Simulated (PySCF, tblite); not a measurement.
# CH13Ge2NSi2: geometry, infrared bands and NMR shifts

Wanted: the infrared bands and NMR shifts of CH13Ge2NSi2 (`N[Si]([GeH3])([GeH3])C[SiH3]`), by calculation.

Programs: tblite 0.8.0 and PySCF 2.14.0, with density-fitted response routines of our own. Each step states its level of theory. These are calculated values for one molecule in the gas phase, unless marked as measured. Atoms count from 0, in the outputs and in this text.

## Step 1: The molecule as given

19 atoms, charge 0, multiplicity 1; geometry from: force field or distance geometry start.

Bonds of the start (Å): N0–Si1 1.78, Si1–Ge2 2.32, Si1–Ge3 2.31, Si1–C4 1.87, C4–Si5 1.86, N0–H6 1.05, N0–H7 1.04, Ge2–H8 1.55, Ge2–H9 1.55, Ge2–H10 1.56, Ge3–H11 1.54, Ge3–H12 1.54, Ge3–H13 1.56, C4–H14 1.11, C4–H15 1.11, Si5–H16 1.48, Si5–H17 1.48, Si5–H18 1.46.

## Step 2: Optimising the geometry with GFN2-xTB

The job: settings as JSON, then the geometry in Å.

```
{"job": {"kind": "relax", "xc": "GFN2-xTB", "basis": "xTB"}, "charge": 0, "multiplicity": 1}
N      0.964500     0.739700    -2.197200
Si     0.426100     0.228100    -0.576700
Ge     0.954600     1.891000     0.952800
Ge     1.575900    -1.696300    -0.002000
C     -1.416700    -0.094600    -0.588100
Si    -2.042700    -0.641900     1.078100
H      0.392400     1.590000    -2.444400
H      0.678500    -0.007900    -2.855400
H      2.459700     2.227400     0.846100
H      0.622200     1.403900     2.389200
H      0.100800     3.153200     0.623900
H      3.096200    -1.450700    -0.117100
H      1.152200    -2.849100    -0.937900
H      1.243500    -2.089500     1.466700
H     -1.639600    -0.875300    -1.339000
H     -1.941500     0.841200    -0.877100
H     -1.774300     0.407500     2.083300
H     -1.374200    -1.895700     1.478900
H     -3.487500    -0.871800     1.008400
```

On the command line:

```sh
$ OMP_NUM_THREADS=1 python probes_run.py task.json out
```

The driver reads the jobs from task.json and runs them one after another.

Log:

```text
step      E/eV     max force
  0    -516.51794    1.670
  1    -516.65484    0.809
  2    -516.74923    0.668
  3    -516.81278    0.891
  4    -516.88001    0.699
  5    -516.90580    0.451
  6    -516.93284    0.516
  7    -516.95524    0.638
  8    -516.98200    0.598
  9    -517.00145    0.388
 10    -517.01343    0.314
 11    -517.02189    0.340
 12    -517.03016    0.278
 13    -517.03525    0.145
 14    -517.03780    0.093
 15    -517.03931    0.098
 16    -517.04077    0.133
 17    -517.04269    0.149
 18    -517.04518    0.150
 19    -517.04848    0.156
 20    -517.05265    0.180
 21    -517.05658    0.149
 22    -517.05883    0.099
 23    -517.05998    0.060
 24    -517.06087    0.079
 25    -517.06202    0.098
 26    -517.06363    0.113
 27    -517.06537    0.095
 28    -517.06671    0.074
 29    -517.06752    0.066
 30    -517.06812    0.056
 31    -517.06878    0.065
 32    -517.06948    0.072
 33    -517.07025    0.087
 34    -517.07101    0.084
 35    -517.07171    0.061
 36    -517.07229    0.056
 37    -517.07276    0.054
 38    -517.07314    0.043
 39    -517.07342    0.036
 40    -517.07367    0.049
 41    -517.07399    0.053
 42    -517.07457    0.080
 43    -517.07555    0.106
 44    -517.07677    0.096
 45    -517.07762    0.050
 46    -517.07794    0.037
 47    -517.07810    0.033
 48    -517.07833    0.039
 49    -517.07863    0.043
 50    -517.07891    0.036
 51    -517.07907    0.030
 52    -517.07917    0.031
 53    -517.07929    0.037
 54    -517.07945    0.040
 55    -517.07963    0.040
 56    -517.07978    0.035
 57    -517.07994    0.033
 58    -517.08013    0.033
 59    -517.08038    0.035
 60    -517.08065    0.043
 61    -517.08094    0.040
 62    -517.08128    0.047
 63    -517.08170    0.052
 64    -517.08209    0.042
 65    -517.08233    0.029
 66    -517.08248    0.025
 67    -517.08261    0.030
 68    -517.08275    0.033
 69    -517.08286    0.030
 70    -517.08293    0.016
 71    -517.08297    0.013
 72    -517.08302    0.017
 73    -517.08309    0.028
 74    -517.08318    0.031
 75    -517.08326    0.021
 76    -517.08332    0.022
 77    -517.08340    0.024
 78    -517.08355    0.041
 79    -517.08386    0.063
 80    -517.08435    0.076
 81    -517.08494    0.061
 82    -517.08541    0.033
 83    -517.08569    0.035
 84    -517.08589    0.044
 85    -517.08614    0.041
 86    -517.08642    0.046
 87    -517.08665    0.035
 88    -517.08691    0.036
 89    -517.08730    0.032
 90    -517.08754    0.031
 91    -517.08777    0.026
 92    -517.08791    0.025
 93    -517.08810    0.032
 94    -517.08836    0.046
 95    -517.08867    0.047
 96    -517.08888    0.027
 97    -517.08897    0.017
 98    -517.08904    0.017
 99    -517.08917    0.034
100    -517.08936    0.049
101    -517.08966    0.059
102    -517.08998    0.037
103    -517.09021    0.031
104    -517.09044    0.035
105    -517.09082    0.052
106    -517.09162    0.090
107    -517.09135    0.116
108    -517.09401    0.100
109    -517.09539    0.082
110    -517.08832    0.196
111    -517.09675    0.049
112    -517.09723    0.038
113    -517.09774    0.032
114    -517.09788    0.027
115    -517.09799    0.025
116    -517.09823    0.042
117    -517.09842    0.040
118    -517.09865    0.034
119    -517.09876    0.018
120    -517.09880    0.012
121    -517.09883    0.012
122    -517.09887    0.013
123    -517.09890    0.015
124    -517.09893    0.013
125    -517.09895    0.009
```

Relaxation path: (not every step is listed)

| step | energy from step 0 (eV) | largest force (eV/Å) |
| --- | --- | --- |
| 0 | 0.0000 | 1.6703 |
| 1 | -0.1369 | 0.8093 |
| 2 | -0.2313 | 0.6684 |
| 3 | -0.2948 | 0.8907 |
| 4 | -0.3621 | 0.6987 |
| 5 | -0.3879 | 0.4510 |
| 6 | -0.4149 | 0.5164 |
| 7 | -0.4373 | 0.6378 |
| 8 | -0.4641 | 0.5981 |
| 19 | -0.5305 | 0.1561 |
| 30 | -0.5502 | 0.0564 |
| 41 | -0.5561 | 0.0529 |
| 52 | -0.5612 | 0.0314 |
| 63 | -0.5638 | 0.0517 |
| 74 | -0.5652 | 0.0313 |
| 85 | -0.5682 | 0.0405 |
| 96 | -0.5709 | 0.0275 |
| 107 | -0.5734 | 0.1158 |
| 118 | -0.5807 | 0.0342 |
| 120 | -0.5809 | 0.0123 |
| 121 | -0.5809 | 0.0122 |
| 122 | -0.5809 | 0.0134 |
| 123 | -0.5810 | 0.0151 |
| 124 | -0.5810 | 0.0130 |
| 125 | -0.5810 | 0.0093 |

Close pairs (by a distance rule), those that changed most:

| bond | before (Å) | after (Å) | change (Å) |
| --- | --- | --- | --- |
| Ge3–H13 | 1.556 | 1.501 | -0.055 |
| Ge2–H10 | 1.559 | 1.505 | -0.054 |
| N0–Si1 | 1.783 | 1.729 | -0.054 |
| Ge2–H9 | 1.553 | 1.501 | -0.052 |
| N0–H6 | 1.054 | 1.008 | -0.047 |
| Ge2–H8 | 1.546 | 1.503 | -0.043 |
| Si1–C4 | 1.871 | 1.913 | +0.042 |
| Ge3–H11 | 1.544 | 1.503 | -0.041 |

The end geometry stands in the next job.

## Step 3: Harmonic vibrations with GFN2-xTB

The job: settings as JSON, then the geometry in Å.

```
{"job": {"kind": "ir", "xc": "GFN2-xTB", "basis": "xTB"}, "charge": 0, "multiplicity": 1}
N      1.118678     0.738097    -2.063589
Si     0.420389     0.223544    -0.568251
Ge     0.857895     1.970636     0.929766
Ge     1.512807    -1.784888    -0.055969
C     -1.464700    -0.098938    -0.592394
Si    -2.170159    -0.662106     1.081496
H      0.922205     1.661419    -2.416121
H      1.198116     0.086740    -2.828290
H      1.955945     2.918334     0.536013
H      1.243126     1.565907     2.323107
H     -0.303021     2.899699     1.160940
H      2.816763    -2.024450    -0.763744
H      0.730763    -3.026204    -0.391809
H      1.867969    -1.996355     1.387185
H     -1.688422    -0.857724    -1.344201
H     -1.980220     0.809737    -0.907892
H     -1.918255     0.378849     2.084635
H     -1.515630    -1.914128     1.478150
H     -3.614051    -0.878918     0.943504
```

Log:

```text
mode    cm-1     km/mol
  1      38.8      0.00
  2      61.0      2.22
  3      70.9      0.08
  4      79.1      0.11
  5      85.0      2.13
  6      90.6      0.86
  7     127.5      0.07
  8     155.9      5.28
  9     156.6      5.97
 10     204.5      7.07
 11     221.8     28.80
 12     281.2     20.16
 13     342.0     19.63
 14     358.9      1.78
 15     375.0     23.93
 16     384.6     24.69
 17     431.6     32.50
 18     472.9    208.67
 19     493.2      7.71
 20     512.4      8.67
 21     678.5    150.23
 22     696.3    191.21
 23     769.6    332.83
 24     777.9    365.47
 25     779.7    125.06
 26     786.6    662.42
 27     791.0    158.66
 28     809.2    235.56
 29     832.7    405.57
 30     876.0     11.05
 31     886.8      5.12
 32     890.9     96.13
 33     891.7    219.80
 34     899.6    243.20
 35    1002.1      4.78
 36    1111.5     95.40
 37    1446.7      0.56
 38    1509.2     58.14
 39    1904.9    156.46
 40    1905.7    369.81
 41    1992.4     76.38
 42    2002.0   1072.60
 43    2005.5    201.71
 44    2019.1    811.43
 45    2221.8    183.79
 46    2222.6    394.44
 47    2237.8    355.22
 48    2956.6     51.46
 49    2962.7     15.68
 50    3452.4      5.73
 51    3490.8      2.10
```

Which atoms move in the most intense modes:

| cm⁻¹ | km/mol | atoms |
| --- | --- | --- |
| 778 | 365.5 | C4 29 %, Si5 21 % |
| 787 | 662.4 | H18 43 %, H16 15 %, H17 14 % |
| 833 | 405.6 | H11 14 %, H8 14 %, H12 13 %, H10 13 % |
| 1906 | 369.8 | H10 39 %, H8 29 %, H9 24 % |
| 2002 | 1072.6 | H8 27 %, H10 26 %, H12 23 %, H11 19 % |
| 2019 | 811.4 | H13 36 %, H9 35 %, H11 11 %, H8 10 % |
| 2223 | 394.4 | H17 59 %, H16 36 % |
| 2238 | 355.2 | H18 97 % |

## Step 4: NMR shieldings: PBE0/pcSseg-1

Settings changed since step 3:

```diff
@@ -1,2 +1,2 @@
-{"job": {"kind": "ir", "xc": "GFN2-xTB", "basis": "xTB"}, "charge": 0, "multiplicity": 1}
+{"job": {"kind": "nmr", "xc": "PBE0", "basis": "pcSseg-1"}, "charge": 0, "multiplicity": 1}
 N      1.118678     0.738097    -2.063589
```

With the program's defaults for keys left out, this is: GIAO PBE0/pcSseg-1 NMR shielding, non-relativistic, gas phase.

Log:

```text
coarse grid: 70096 points
cycle   1  E = -4832.2157628120  dE = -1.135e+00  |g| = 1.245e+00  |ddm| = 4.084e+00
cycle   2  E = -4832.1567149669  dE =  5.905e-02  |g| = 1.262e+00  |ddm| = 1.325e+00
cycle   3  E = -4832.3289164323  dE = -1.722e-01  |g| = 1.538e-01  |ddm| = 9.372e-01
cycle   4  E = -4832.3333913603  dE = -4.475e-03  |g| = 5.582e-02  |ddm| = 2.047e-01
cycle   5  E = -4832.3339810070  dE = -5.896e-04  |g| = 8.905e-03  |ddm| = 5.408e-02
cycle   6  E = -4832.3339970326  dE = -1.603e-05  |g| = 2.569e-03  |ddm| = 1.336e-02
cycle   7  E = -4832.3339988368  dE = -1.804e-06  |g| = 8.180e-04  |ddm| = 3.799e-03
final grid: 141968 points
cycle   8  E = -4832.3339671906  dE =  1.989e-08  |g| = 1.139e-03  |ddm| = 3.348e-03
cycle   9  E = -4832.3339668779  dE =  3.127e-07  |g| = 1.632e-03  |ddm| = 2.587e-03
cycle  10  E = -4832.3339674846  dE = -6.068e-07  |g| = 1.059e-04  |ddm| = 1.565e-03
cycle  11  E = -4832.3339674867  dE = -2.065e-09  |g| = 1.723e-05  |ddm| = 1.045e-04
cycle  12  E = -4832.3339674867  dE = -3.547e-11  |g| = 3.007e-06  |ddm| = 2.227e-05
converged SCF energy = -4832.3339674867

GIAO shielding tensors (ppm)
atom      isotropic    diamagn.    paramagn.     s11        s22        s33       span
  0 N      240.179     315.400     -75.222    217.261    248.749    254.526     37.265
  1 Si     364.428     878.763    -514.334    309.369    368.150    415.765    106.396
  2 Ge    1693.261    2757.968   -1064.707   1648.622   1676.341   1754.820    106.198
  3 Ge    1693.301    2757.955   -1064.655   1648.842   1675.961   1755.099    106.257
  4 C      178.442     261.349     -82.907    167.854    174.360    193.113     25.259
  5 Si     429.028     880.502    -451.474    410.550    411.226    465.307     54.757
  6 H       31.145      30.690       0.455     23.040     28.179     42.214     19.174
  7 H       31.145      30.694       0.451     23.033     28.188     42.214     19.180
  8 H       28.535      29.906      -1.371     21.739     22.876     40.990     19.251
  9 H       28.433      30.259      -1.825     21.683     23.619     39.999     18.316
 10 H       28.508      30.608      -2.100     21.647     23.795     40.081     18.434
 11 H       28.537      29.907      -1.370     21.739     22.880     40.993     19.254
 12 H       28.501      30.598      -2.096     21.643     23.788     40.074     18.431
 13 H       28.432      30.254      -1.822     21.681     23.613     40.002     18.321
 14 H       31.267      32.811      -1.544     27.060     28.972     37.769     10.709
 15 H       31.265      32.802      -1.538     27.054     28.968     37.772     10.718
 16 H       27.950      30.021      -2.071     23.439     28.559     31.853      8.414
 17 H       27.950      30.029      -2.079     23.433     28.573     31.844      8.411
 18 H       27.696      28.725      -1.029     23.912     24.809     34.368     10.455
```

Wall time 1.8 min (1 thread of Arm Neoverse N1, shared host); peak memory 1 GiB.

The references, computed at this level on geometries of the same kind, shield at (ppm): 1H TMS 31.72, 13C TMS 186.9, 29Si TMS 349.2, 15N NH3 267.7, 73Ge GeMe4 1331. Their shielding less the atom's gives the shift. The references are single molecules in the gas phase, so shifts against H2O, NH3, PH3, H3PO4 or CFCl3 are not on the usual liquid scales and can be off by tens of ppm. Atoms listed in one row are averaged.

| atoms | environment | σ (ppm) | δ (ppm) |
| --- | --- | --- | --- |
| C4 | sp3 CH2 bonded to 2 Si | 178.4 | 8.5 |
| H16, H17, H18 | hydrogen on a silicon bonded to C | 27.87 | 3.85 |
| H8, H9, H10, H11, H12, H13 | hydrogen on a germanium bonded to Si | 28.49 | 3.23 |
| H6, H7 | hydrogen on a nitrogen bonded to Si | 31.14 | 0.57 |
| H14, H15 | hydrogen on an sp3 CH2 bonded to 2 Si | 31.27 | 0.45 |
| N0 | nitrogen bonded to Si, 2 H | 240.2 | 27.6 |
| Si1 | silicon bonded to C, 2 Ge, N | 364.4 | -15.3 |
| Si5 | silicon bonded to C, 3 H | 429.0 | -79.9 |
| Ge2, Ge3 | germanium bonded to Si, 3 H | 1693 | -362 |

Charges from the same density, by scheme (e):

| atoms | Mulliken | IAO | Hirshfeld | ESP fit |
| --- | --- | --- | --- | --- |
| N0 | -0.62 | -0.82 | -0.32 | -1.11 |
| Si1 | 0.73 | 0.69 | 0.26 | 0.62 |
| Ge2, Ge3 | -0.17 | 0.14 | 0.18 | 0.09 |
| C4 | -0.83 | -0.83 | -0.26 | -0.66 |
| Si5 | 0.49 | 0.60 | 0.31 | 0.42 |

Mayer bond orders: N0–Si1 1.08, Si1–Ge2 0.88, Si1–Ge3 0.88, Si1–C4 0.86, C4–Si5 0.92.

## Step 5: Outcome

```
                                                                  quantity                       value
                                 strongest single infrared mode (GFN2-xTB)      2002 cm⁻¹, 1073 km/mol
                                              zero-point energy (GFN2-xTB)               75.4 kcal/mol
                                    13C shifts against TMS (PBE0/pcSseg-1)                     8.5 ppm
    1H shifts against TMS (PBE0/pcSseg-1, means over atoms taken as alike)  3.85, 3.23, 0.57, 0.45 ppm
                                    15N shifts against NH3 (PBE0/pcSseg-1)                    27.6 ppm
                                   29Si shifts against TMS (PBE0/pcSseg-1)            -15.3, -79.9 ppm
73Ge shifts against GeMe4 (PBE0/pcSseg-1, means over atoms taken as alike)                    -362 ppm
```

The optimisation took 125 steps and gained 0.581 eV; among the close pairs (by a distance rule), Ge3–H13 changed most, from 1.556 to 1.501 Å. No mode is imaginary among the 51: a minimum at this level. GFN2-xTB is a fitted tight-binding method: band positions and strengths are rough. Its intensities can rank the bands wrongly. Spin-orbit coupling is left out, which matters for shieldings and couplings at and beside the heavy atoms.
